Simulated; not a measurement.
# Si4PC8N15: the cost of one run

Computed with an electronic-structure code (DFT, PBE, plane-wave PAW, default files, scalar-relativistic, as far as a step names no other, unless a step's input says otherwise).

1 further run of the same task is left out (it didn't finish).

## (1) The system as given

Symmetry: R3m, No. 160, trigonal system. The conventional cell has a = 8.752 Å, b = 8.752 Å, c = 21.438 Å, α = 90.00°, β = 90.00°, γ = 120.00°. Around Si (site symmetry 3m) lie 4 N at 1.58 Å. Around Si (site symmetry 3m) lie 1 P at 1.58 Å and 3 N at 1.58 Å. C (site symmetry 3m) is surrounded by 1 N at 1.10 Å and 1 P at 1.10 Å. Around C (site symmetry 3m) lie 2 N at 1.10 Å. C (site symmetry m) is surrounded by 2 N at 1.10 Å. Only part of the 16 independent sites is listed.

As a file:

```cif
data_structure
_symmetry_space_group_name_H-M 'P 1'
_symmetry_Int_Tables_number 1
_cell_length_a 8.7519
_cell_length_b 8.7519
_cell_length_c 8.7519
_cell_angle_alpha 60.000
_cell_angle_beta 60.000
_cell_angle_gamma 60.000
_cell_volume 474.01
loop_
_atom_site_label
_atom_site_type_symbol
_atom_site_fract_x
_atom_site_fract_y
_atom_site_fract_z
_atom_site_occupancy
Si1 Si 0.00000 0.00000 0.00000 1
Si2 Si 0.50000 0.50000 0.50000 1
Si3 Si 0.25000 0.25000 0.25000 1
Si4 Si 0.75000 0.75000 0.75000 1
C1 C 0.37500 0.37500 0.37500 1
C2 C 0.87500 0.87500 0.87500 1
C3 C 0.87500 0.37500 0.37500 1
C4 C 0.37500 0.87500 0.87500 1
C5 C 0.37500 0.37500 0.87500 1
C6 C 0.87500 0.87500 0.37500 1
C7 C 0.37500 0.87500 0.37500 1
C8 C 0.87500 0.37500 0.87500 1
P1 P 0.42650 0.42650 0.42650 1
N1 N 0.92650 0.92650 0.92650 1
N2 N 0.02950 0.32350 0.32350 1
N3 N 0.52950 0.82350 0.82350 1
N4 N 0.42650 0.42650 0.72050 1
N5 N 0.92650 0.92650 0.22050 1
N6 N 0.32350 0.02950 0.32350 1
N7 N 0.82350 0.52950 0.82350 1
N8 N 0.72050 0.42650 0.42650 1
N9 N 0.22050 0.92650 0.92650 1
N10 N 0.32350 0.32350 0.32350 1
N11 N 0.82350 0.82350 0.82350 1
N12 N 0.42650 0.72050 0.42650 1
N13 N 0.92650 0.22050 0.92650 1
N14 N 0.32350 0.32350 0.02950 1
N15 N 0.82350 0.82350 0.52950 1
```

Atom 13 of the input is the impurity.

## (2) Gradients at the starting positions

The input, input.yaml:

```yaml
crystal:
  lattice:
    - [0.0, 6.1885, 6.1885]
    - [6.1885, 0.0, 6.1885]
    - [6.1885, 6.1885, 0.0]
  atoms:
    - { symbol: Si, position: [0.0, 0.0, 0.0] }
    - { symbol: Si, position: [0.5, 0.5, 0.5] }
    - { symbol: Si, position: [0.25, 0.25, 0.25] }
    - { symbol: Si, position: [0.75, 0.75, 0.75] }
    - { symbol: C, position: [0.375, 0.375, 0.375] }
    - { symbol: C, position: [0.875, 0.875, 0.875] }
    - { symbol: C, position: [0.875, 0.375, 0.375] }
    - { symbol: C, position: [0.375, 0.875, 0.875] }
    - { symbol: C, position: [0.375, 0.375, 0.875] }
    - { symbol: C, position: [0.875, 0.875, 0.375] }
    - { symbol: C, position: [0.375, 0.875, 0.375] }
    - { symbol: C, position: [0.875, 0.375, 0.875] }
    - { symbol: P, position: [0.4265, 0.4265, 0.4265] }
    - { symbol: "N", position: [0.9265, 0.9265, 0.9265] }
    - { symbol: "N", position: [0.0295, 0.3235, 0.3235] }
    - { symbol: "N", position: [0.5295, 0.8235, 0.8235] }
    - { symbol: "N", position: [0.4265, 0.4265, 0.7205] }
    - { symbol: "N", position: [0.9265, 0.9265, 0.2205] }
    - { symbol: "N", position: [0.3235, 0.0295, 0.3235] }
    - { symbol: "N", position: [0.8235, 0.5295, 0.8235] }
    - { symbol: "N", position: [0.7205, 0.4265, 0.4265] }
    - { symbol: "N", position: [0.2205, 0.9265, 0.9265] }
    - { symbol: "N", position: [0.3235, 0.3235, 0.3235] }
    - { symbol: "N", position: [0.8235, 0.8235, 0.8235] }
    - { symbol: "N", position: [0.4265, 0.7205, 0.4265] }
    - { symbol: "N", position: [0.9265, 0.2205, 0.9265] }
    - { symbol: "N", position: [0.3235, 0.3235, 0.0295] }
    - { symbol: "N", position: [0.8235, 0.8235, 0.5295] }
kpoints:
  mp_grid: { grid: [3, 3, 3] }
scf:
  occupations: { method: fermi_dirac, width: 0.01 }
hamiltonian:
  xc: pbe
  pseudopotentials: { kind: paw }
output:
  forces: true
  stress: true
  populations: true
  efg:
    quadrupole_moments_barn: { "N": 0.02044 }
    contact_densities: true
```

The run is started by

```bash
$ dft run input.yaml --threads 1 --pin off --max-ram 2560MiB --backend cpu --events-out ev --progress --plain --runs-dir out
```

**Question.** How long does this run take on 1 thread of Arm Neoverse V2, shared host, and how much memory does it need?

About 55 s, with a peak of 0.75 GiB.
